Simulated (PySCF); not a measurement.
# C₂H₇F₂NSi: core binding energies at several levels of theory, part 2 of 3

PySCF 2.14.0. Atoms count from 0.

### 6 X-ray photoelectron lines: PBE, X2C

The job: settings as JSON, then the geometry in Å.

```
{"job": {"kind": "xps", "xc": "PBE"}, "charge": 0, "multiplicity": 1}
N      1.795409    -0.054088     0.388697
Si     0.095143    -0.328459     0.572061
C     -0.682488     1.391569     0.727357
F     -0.089582     2.060189     1.788192
C     -0.599066    -1.167583    -0.980805
F     -1.965143    -1.333313    -0.822780
H      2.155343     0.775039     0.852969
H      2.451587    -0.819901     0.498425
H     -0.305886    -1.152349     1.757046
H     -1.771672     1.333965     0.895393
H     -0.521372     1.979583    -0.194442
H     -0.410412    -0.548147    -1.876390
H     -0.135320    -2.152808    -1.169214
```

With the program's defaults for keys left out, this is: delta-SCF UKS PBE, pcX-2 on the ionised atom, pcseg-1 elsewhere, spin-free X2C.

Log:

```text
ground state, core basis on atom 0 (N), 154 functions
  cycle   1  E = -624.48119204  |g| = 7.00e-01
  cycle   2  E = -624.25930408  |g| = 1.27e+00
  cycle   3  E = -624.57385749  |g| = 1.24e-01
  cycle   4  E = -624.57724536  |g| = 5.37e-02
  cycle   5  E = -624.57792391  |g| = 9.11e-03
  cycle   6  E = -624.57793846  |g| = 4.75e-03
  cycle   7  E = -624.57794143  |g| = 8.29e-04
  cycle   8  E = -624.57794250  |g| = 2.25e-04
  E(ground) = -624.57805795 Eh
hole in N 1s of atom 0
  cycle   1  E = -609.03892770  |g| = 1.88e+00
  cycle   2  E = -607.23664951  |g| = 2.55e+00
  cycle   3  E = -609.50258259  |g| = 7.54e-01
  cycle   4  E = -609.66031078  |g| = 4.67e-01
  cycle   5  E = -609.72466696  |g| = 1.33e-01
  cycle   6  E = -609.73046455  |g| = 5.01e-02
  cycle   7  E = -609.73162407  |g| = 8.01e-03
  cycle   8  E = -609.73165206  |g| = 3.63e-03
  cycle   9  E = -609.73165792  |g| = 1.50e-03
  cycle  10  E = -609.73165799  |g| = 5.44e-04
  cycle  11  E = -609.73165784  |g| = 2.43e-04
  E(ion) = -609.73151816 Eh   <S^2> = 0.7583   hole on atom = 1.000   binding energy = 403.995 eV
ground state, core basis on atom 1 (Si), 165 functions
  cycle   1  E = -624.63693347  |g| = 2.68e-01
  cycle   2  E = -624.63691481  |g| = 4.99e-02
  cycle   3  E = -624.63675132  |g| = 5.08e-02
  cycle   4  E = -624.63717637  |g| = 1.61e-02
  cycle   5  E = -624.63722116  |g| = 2.03e-03
  cycle   6  E = -624.63722217  |g| = 3.25e-04
  E(ground) = -624.63749325 Eh
hole in Si 1s of atom 1
  cycle   1  E = -555.81259709  |g| = 4.42e+00
  cycle   2  E = -555.51798190  |g| = 2.47e+00
  cycle   3  E = -556.24890576  |g| = 1.12e+00
  cycle   4  E = -556.80603303  |g| = 4.90e-01
  cycle   5  E = -556.87369348  |g| = 2.23e-01
  cycle   6  E = -556.89505937  |g| = 3.74e-02
  cycle   7  E = -556.89558497  |g| = 1.70e-02
  cycle   8  E = -556.89572351  |g| = 3.67e-03
  cycle   9  E = -556.89572655  |g| = 1.48e-03
  cycle  10  E = -556.89572744  |g| = 2.71e-04
  E(ion) = -556.89598981 Eh   <S^2> = 0.7514   hole on atom = 1.000   binding energy = 1843.340 eV
hole in Si 2p of atom 1
  cycle   1  E = -620.39937349  |g| = 1.24e+00
  cycle   2  E = -620.03914020  |g| = 1.37e+00
  cycle   3  E = -620.64374686  |g| = 4.28e-01
  cycle   4  E = -620.71748884  |g| = 1.66e-01
  cycle   5  E = -620.72510137  |g| = 6.54e-02
  cycle   6  E = -620.72712508  |g| = 1.67e-02
  cycle   7  E = -620.72726716  |g| = 2.28e-03
  cycle   8  E = -620.72726819  |g| = 1.53e-03
  cycle   9  E = -620.72726919  |g| = 2.67e-04
  E(ion) = -620.72751215 Eh   <S^2> = 0.7516   hole on atom = 1.002   binding energy = 106.396 eV
  2p3/2 = 106.171 eV   2p1/2 = 106.795 eV
ground state, core basis on atom 2 (C), 154 functions
  cycle   1  E = -624.56758463  |g| = 7.70e-02
  cycle   2  E = -624.56725127  |g| = 5.24e-02
  cycle   3  E = -624.56739770  |g| = 4.71e-02
  cycle   4  E = -624.56779196  |g| = 6.47e-03
  cycle   5  E = -624.56780280  |g| = 1.01e-03
  cycle   6  E = -624.56780358  |g| = 2.79e-04
  E(ground) = -624.56792014 Eh
hole in C 1s of atom 2
  cycle   1  E = -613.29990976  |g| = 1.52e+00
  cycle   2  E = -610.10985673  |g| = 2.70e+00
  cycle   3  E = -613.38273816  |g| = 1.06e+00
  cycle   4  E = -613.76474314  |g| = 4.83e-01
  cycle   5  E = -613.84242804  |g| = 1.82e-01
  cycle   6  E = -613.85057094  |g| = 9.01e-02
  cycle   7  E = -613.85379826  |g| = 1.51e-02
  cycle   8  E = -613.85390040  |g| = 5.84e-03
  cycle   9  E = -613.85391677  |g| = 1.21e-03
  cycle  10  E = -613.85391714  |g| = 3.76e-04
  E(ion) = -613.85413562 Eh   <S^2> = 0.7621   hole on atom = 1.000   binding energy = 291.537 eV
ground state, core basis on atom 3 (F), 154 functions
  cycle   1  E = -624.61586389  |g| = 1.37e-01
  cycle   2  E = -624.61529799  |g| = 7.03e-02
  cycle   3  E = -624.61483061  |g| = 9.03e-02
  cycle   4  E = -624.61605747  |g| = 2.87e-03
  cycle   5  E = -624.61605880  |g| = 9.08e-04
  cycle   6  E = -624.61605945  |g| = 1.78e-04
  E(ground) = -624.61620092 Eh
hole in F 1s of atom 3
  cycle   1  E = -598.30814521  |g| = 2.61e+00
  cycle   2  E = -596.62579094  |g| = 2.76e+00
  cycle   3  E = -598.49740559  |g| = 1.14e+00
  cycle   4  E = -599.15600470  |g| = 4.02e-01
  cycle   5  E = -599.20210863  |g| = 1.56e-01
  cycle   6  E = -599.20860609  |g| = 9.08e-02
  cycle   7  E = -599.21233419  |g| = 8.16e-03
  cycle   8  E = -599.21236595  |g| = 3.51e-03
  cycle   9  E = -599.21237129  |g| = 7.50e-04
  cycle  10  E = -599.21237192  |g| = 2.94e-04
  E(ion) = -599.21255154 Eh   <S^2> = 0.7547   hole on atom = 1.000   binding energy = 691.269 eV
```

Run time: 33 s. Hardware: 1 thread of Arm Neoverse N1, shared host; peak memory 0.55 GiB.

The holes in one table. −ε is the ground-state orbital energy:

| hole | stands for | environment | ΔSCF (eV; 2p as the shell's mean) | −ε (eV) | ⟨S²⟩ |
| --- | --- | --- | --- | --- | --- |
| N1s on N0 | N0 | nitrogen bonded to Si, 2 H | 403.99 | 380.4 | 0.758 |
| Si1s on Si1 | Si1 | silicon bonded to 2 C, N, H | 1843.34 | 1783.5 | 0.751 |
| Si2p on Si1 | Si1 | silicon bonded to 2 C, N, H | 106.38 | 94.1 | 0.752 |
| C1s on C2 | C2, C4 | sp3 CH2 bonded to F and Si | 291.54 | 270.7 | 0.762 |
| F1s on F3 | F3, F5 | fluorine on an sp3 carbon | 691.27 | 660.2 | 0.755 |

Each hole run stands for the others of its class of like atoms.

With the spin-orbit splitting: Si1 2p3/2 106.17, 2p1/2 106.79 eV. The table gives each 2p level as the mean over the whole 2p shell (two parts 2p3/2, one part 2p1/2), which differs a little from the single hole in the log.

### 7 X-ray photoelectron lines: HF, X2C

Same as in step 6 but for these lines:

```diff
@@ -1,2 +1,2 @@
-{"job": {"kind": "xps", "xc": "PBE"}, "charge": 0, "multiplicity": 1}
+{"job": {"kind": "xps", "xc": "HF"}, "charge": 0, "multiplicity": 1}
 N      1.795409    -0.054088     0.388697
```

Level: delta-SCF UKS HF, pcX-2 on the ionised atom, pcseg-1 elsewhere, spin-free X2C.

Log:

```text
ground state, core basis on atom 0 (N), 154 functions
  cycle   1  E = -622.65378243  |g| = 6.83e-01
  cycle   2  E = -622.74458781  |g| = 3.86e-01
  cycle   3  E = -622.77086996  |g| = 6.33e-02
  cycle   4  E = -622.77217562  |g| = 1.56e-02
  cycle   5  E = -622.77225321  |g| = 3.55e-03
  cycle   6  E = -622.77225900  |g| = 1.08e-03
  cycle   7  E = -622.77225954  |g| = 3.92e-04
  E(ground) = -622.77225954 Eh
hole in N 1s of atom 0
  cycle   1  E = -607.21469906  |g| = 1.84e+00
  cycle   2  E = -607.64573793  |g| = 9.85e-01
  cycle   3  E = -607.89820975  |g| = 1.03e-01
  cycle   4  E = -607.90182274  |g| = 2.09e-02
  cycle   5  E = -607.90229890  |g| = 1.18e-02
  cycle   6  E = -607.90248591  |g| = 5.52e-03
  cycle   7  E = -607.90252761  |g| = 1.82e-03
  cycle   8  E = -607.90253220  |g| = 6.25e-04
  cycle   9  E = -607.90253266  |g| = 2.02e-04
  E(ion) = -607.90253266 Eh   <S^2> = 0.7751   hole on atom = 1.000   binding energy = 404.626 eV
ground state, core basis on atom 1 (Si), 165 functions
  cycle   1  E = -622.83259449  |g| = 7.51e-02
  cycle   2  E = -622.83287057  |g| = 1.03e-02
  cycle   3  E = -622.83288894  |g| = 4.72e-03
  cycle   4  E = -622.83289396  |g| = 8.96e-04
  cycle   5  E = -622.83289434  |g| = 2.45e-04
  E(ground) = -622.83289434 Eh
hole in Si 1s of atom 1
  cycle   1  E = -553.88207583  |g| = 4.32e+00
  cycle   2  E = -554.81717152  |g| = 1.01e+00
  cycle   3  E = -554.92307175  |g| = 1.06e-01
  cycle   4  E = -554.92673542  |g| = 3.41e-02
  cycle   5  E = -554.92723086  |g| = 8.13e-03
  cycle   6  E = -554.92728563  |g| = 3.36e-03
  cycle   7  E = -554.92730279  |g| = 1.61e-03
  cycle   8  E = -554.92730888  |g| = 8.31e-04
  cycle   9  E = -554.92731049  |g| = 4.03e-04
  E(ion) = -554.92731049 Eh   <S^2> = 0.7544   hole on atom = 1.000   binding energy = 1847.805 eV
hole in Si 2p of atom 1
  cycle   1  E = -618.59387833  |g| = 1.21e+00
  cycle   2  E = -618.87261502  |g| = 4.12e-01
  cycle   3  E = -618.90836729  |g| = 4.48e-02
  cycle   4  E = -618.90929693  |g| = 2.07e-02
  cycle   5  E = -618.90954653  |g| = 7.22e-03
  cycle   6  E = -618.90961661  |g| = 3.69e-03
  cycle   7  E = -618.90964488  |g| = 1.75e-03
  cycle   8  E = -618.90965270  |g| = 7.59e-04
  cycle   9  E = -618.90965386  |g| = 3.08e-04
  E(ion) = -618.90965386 Eh   <S^2> = 0.7593   hole on atom = 1.002   binding energy = 106.757 eV
  2p3/2 = 106.551 eV   2p1/2 = 107.145 eV
ground state, core basis on atom 2 (C), 154 functions
  cycle   1  E = -622.76267582  |g| = 3.26e-02
  cycle   2  E = -622.76283981  |g| = 5.97e-03
  cycle   3  E = -622.76284965  |g| = 2.92e-03
  cycle   4  E = -622.76285159  |g| = 6.72e-04
  cycle   5  E = -622.76285181  |g| = 2.19e-04
  E(ground) = -622.76285181 Eh
hole in C 1s of atom 2
  cycle   1  E = -611.46252214  |g| = 1.48e+00
  cycle   2  E = -611.80819645  |g| = 7.94e-01
  cycle   3  E = -612.00247608  |g| = 1.48e-01
  cycle   4  E = -612.00998502  |g| = 4.74e-02
  cycle   5  E = -612.01103647  |g| = 1.79e-02
  cycle   6  E = -612.01162641  |g| = 1.11e-02
  cycle   7  E = -612.01200649  |g| = 4.98e-03
  cycle   8  E = -612.01208152  |g| = 2.59e-03
  cycle   9  E = -612.01209829  |g| = 1.49e-03
  cycle  10  E = -612.01210444  |g| = 6.27e-04
  cycle  11  E = -612.01210535  |g| = 2.51e-04
  E(ion) = -612.01210535 Eh   <S^2> = 0.7979   hole on atom = 1.000   binding energy = 292.543 eV
ground state, core basis on atom 3 (F), 154 functions
  cycle   1  E = -622.81278507  |g| = 3.85e-02
  cycle   2  E = -622.81287566  |g| = 8.63e-03
  cycle   3  E = -622.81288488  |g| = 4.67e-03
  cycle   4  E = -622.81288800  |g| = 5.50e-04
  cycle   5  E = -622.81288817  |g| = 1.75e-04
  E(ground) = -622.81288817 Eh
hole in F 1s of atom 3
  cycle   1  E = -596.50921843  |g| = 2.56e+00
  cycle   2  E = -597.17723223  |g| = 1.17e+00
  cycle   3  E = -597.40086215  |g| = 8.34e-02
  cycle   4  E = -597.40275040  |g| = 1.84e-02
  cycle   5  E = -597.40298268  |g| = 8.37e-03
  cycle   6  E = -597.40303709  |g| = 2.56e-03
  cycle   7  E = -597.40304335  |g| = 9.87e-04
  cycle   8  E = -597.40304431  |g| = 4.77e-04
  E(ion) = -597.40304431 Eh   <S^2> = 0.7618   hole on atom = 1.000   binding energy = 691.437 eV
```

It took 36 s on 1 thread of Arm Neoverse N1, shared host; peak memory 0.52 GiB.

The holes in one table. −ε is the ground-state orbital energy:

| hole | stands for | environment | ΔSCF (eV; 2p as the shell's mean) | −ε (eV) | ⟨S²⟩ |
| --- | --- | --- | --- | --- | --- |
| N1s on N0 | N0 | nitrogen bonded to Si, 2 H | 404.63 | 423.3 | 0.775 |
| Si1s on Si1 | Si1 | silicon bonded to 2 C, N, H | 1847.81 | 1876.2 | 0.754 |
| Si2p on Si1 | Si1 | silicon bonded to 2 C, N, H | 106.75 | 115.3 | 0.759 |
| C1s on C2 | C2, C4 | sp3 CH2 bonded to F and Si | 292.54 | 307.5 | 0.798 |
| F1s on F3 | F3, F5 | fluorine on an sp3 carbon | 691.44 | 715.8 | 0.762 |

Each hole run stands for the others of its class of like atoms.

With the spin-orbit splitting: Si1 2p3/2 106.55, 2p1/2 107.14 eV. The table gives each 2p level as the mean over the whole 2p shell (two parts 2p3/2, one part 2p1/2), which differs a little from the single hole in the log.

### 8 Core-electron binding energies: SCAN, X2C

Same as in step 7 but for these lines:

```diff
@@ -1,2 +1,2 @@
-{"job": {"kind": "xps", "xc": "HF"}, "charge": 0, "multiplicity": 1}
+{"job": {"kind": "xps", "basis": "pcX-1"}, "charge": 0, "multiplicity": 1}
 N      1.795409    -0.054088     0.388697
```

With the program's defaults for keys left out, this is: delta-SCF UKS SCAN, pcX-1 on the ionised atom, pcseg-1 elsewhere, spin-free X2C.

Log:

```text
ground state, core basis on atom 0 (N), 133 functions
  cycle   1  E = -624.86076265  |g| = 6.80e-01
  cycle   2  E = -624.73484360  |g| = 1.08e+00
  cycle   3  E = -624.94412385  |g| = 1.01e-01
  cycle   4  E = -624.94622977  |g| = 3.96e-02
  cycle   5  E = -624.94660737  |g| = 7.81e-03
  cycle   6  E = -624.94661492  |g| = 5.21e-03
  cycle   7  E = -624.94661915  |g| = 1.04e-03
  cycle   8  E = -624.94661936  |g| = 2.18e-04
  E(ground) = -624.97794593 Eh
hole in N 1s of atom 0
  cycle   1  E = -609.37611126  |g| = 1.85e+00
  cycle   2  E = -608.84983110  |g| = 1.97e+00
  cycle   3  E = -610.01402960  |g| = 3.88e-01
  cycle   4  E = -610.04883861  |g| = 2.16e-01
  cycle   5  E = -610.06432459  |g| = 5.43e-02
  cycle   6  E = -610.06514846  |g| = 1.93e-02
  cycle   7  E = -610.06533293  |g| = 3.66e-03
  cycle   8  E = -610.06533953  |g| = 1.29e-03
  cycle   9  E = -610.06534020  |g| = 9.32e-04
  cycle  10  E = -610.06534088  |g| = 3.21e-04
  E(ion) = -610.09625103 Eh   <S^2> = 0.7640   hole on atom = 1.000   binding energy = 404.952 eV
ground state, core basis on atom 1 (Si), 145 functions
  cycle   1  E = -625.04316633  |g| = 1.84e-01
  cycle   2  E = -625.04264323  |g| = 6.85e-02
  cycle   3  E = -625.04227283  |g| = 7.62e-02
  cycle   4  E = -625.04359916  |g| = 6.53e-03
  cycle   5  E = -625.04360435  |g| = 1.56e-03
  cycle   6  E = -625.04360669  |g| = 2.11e-04
  E(ground) = -625.03490162 Eh
hole in Si 1s of atom 1
  cycle   1  E = -556.11067523  |g| = 4.35e+00
  cycle   2  E = -556.22778880  |g| = 2.13e+00
  cycle   3  E = -556.79388656  |g| = 8.46e-01
  cycle   4  E = -557.11858066  |g| = 3.49e-01
  cycle   5  E = -557.15619620  |g| = 1.32e-01
  cycle   6  E = -557.16330463  |g| = 2.52e-02
  cycle   7  E = -557.16351858  |g| = 1.35e-02
  cycle   8  E = -557.16360335  |g| = 3.67e-03
  cycle   9  E = -557.16360787  |g| = 1.89e-03
  cycle  10  E = -557.16360977  |g| = 1.96e-04
  E(ion) = -557.16416510 Eh   <S^2> = 0.7522   hole on atom = 1.000   binding energy = 1846.857 eV
hole in Si 2p of atom 1
  cycle   1  E = -620.76691683  |g| = 1.24e+00
  cycle   2  E = -620.62653515  |g| = 1.12e+00
  cycle   3  E = -621.03226948  |g| = 3.41e-01
  cycle   4  E = -621.08033719  |g| = 1.22e-01
  cycle   5  E = -621.08458991  |g| = 4.41e-02
  cycle   6  E = -621.08549722  |g| = 1.00e-02
  cycle   7  E = -621.08554248  |g| = 3.33e-03
  cycle   8  E = -621.08554618  |g| = 1.62e-03
  cycle   9  E = -621.08554746  |g| = 2.66e-04
  E(ion) = -621.08891995 Eh   <S^2> = 0.7516   hole on atom = 1.002   binding energy = 107.376 eV
  2p3/2 = 107.150 eV   2p1/2 = 107.771 eV
ground state, core basis on atom 2 (C), 133 functions
  cycle   1  E = -624.94505819  |g| = 4.99e-02
  cycle   2  E = -624.94485828  |g| = 5.62e-02
  cycle   3  E = -624.94565603  |g| = 9.11e-03
  cycle   4  E = -624.94567253  |g| = 4.37e-03
  cycle   5  E = -624.94567290  |g| = 1.12e-03
  cycle   6  E = -624.94567519  |g| = 1.71e-04
  E(ground) = -624.97837917 Eh
hole in C 1s of atom 2
  cycle   1  E = -613.64061627  |g| = 1.50e+00
  cycle   2  E = -610.86136567  |g| = 2.47e+00
  cycle   3  E = -613.77901121  |g| = 9.94e-01
  cycle   4  E = -614.12502992  |g| = 4.19e-01
  cycle   5  E = -614.18627870  |g| = 1.64e-01
  cycle   6  E = -614.19309638  |g| = 7.28e-02
  cycle   7  E = -614.19530980  |g| = 1.26e-02
  cycle   8  E = -614.19538507  |g| = 5.76e-03
  cycle   9  E = -614.19540579  |g| = 1.92e-03
  cycle  10  E = -614.19540916  |g| = 9.61e-04
  cycle  11  E = -614.19541111  |g| = 3.31e-04
  E(ion) = -614.22883648 Eh   <S^2> = 0.7719   hole on atom = 1.000   binding energy = 292.510 eV
ground state, core basis on atom 3 (F), 133 functions
  cycle   1  E = -624.94192051  |g| = 4.88e-02
  cycle   2  E = -624.94163953  |g| = 5.01e-02
  cycle   3  E = -624.94228461  |g| = 9.44e-03
  cycle   4  E = -624.94230255  |g| = 5.50e-03
  cycle   5  E = -624.94230629  |g| = 5.32e-04
  cycle   6  E = -624.94230615  |g| = 1.54e-04
  E(ground) = -624.97746028 Eh
hole in F 1s of atom 3
  cycle   1  E = -598.61971338  |g| = 2.57e+00
  cycle   2  E = -597.24150166  |g| = 2.48e+00
  cycle   3  E = -598.88931931  |g| = 1.04e+00
  cycle   4  E = -599.46231850  |g| = 2.88e-01
  cycle   5  E = -599.48404302  |g| = 1.13e-01
  cycle   6  E = -599.48775294  |g| = 5.68e-02
  cycle   7  E = -599.48926834  |g| = 5.43e-03
  cycle   8  E = -599.48928280  |g| = 2.75e-03
  cycle   9  E = -599.48928751  |g| = 4.26e-04
  E(ion) = -599.52982409 Eh   <S^2> = 0.7567   hole on atom = 1.000   binding energy = 692.465 eV
```

It took 43 s on 1 thread of Arm Neoverse N1, shared host; peak memory 0.45 GiB.

The holes in one table. −ε is the ground-state orbital energy:

| hole | stands for | environment | ΔSCF (eV; 2p as the shell's mean) | −ε (eV) | ⟨S²⟩ |
| --- | --- | --- | --- | --- | --- |
| N1s on N0 | N0 | nitrogen bonded to Si, 2 H | 404.95 | 385.5 | 0.764 |
| Si1s on Si1 | Si1 | silicon bonded to 2 C, N, H | 1846.86 | 1793.6 | 0.752 |
| Si2p on Si1 | Si1 | silicon bonded to 2 C, N, H | 107.36 | 96.4 | 0.752 |
| C1s on C2 | C2, C4 | sp3 CH2 bonded to F and Si | 292.51 | 275.3 | 0.772 |
| F1s on F3 | F3, F5 | fluorine on an sp3 carbon | 692.47 | 665.8 | 0.757 |

Each hole run stands for the others of its class of like atoms.

With the spin-orbit splitting: Si1 2p3/2 107.15, 2p1/2 107.77 eV. The table gives each 2p level as the mean over the whole 2p shell (two parts 2p3/2, one part 2p1/2), which differs a little from the single hole in the log.

(Continued in part 3 of 3.)
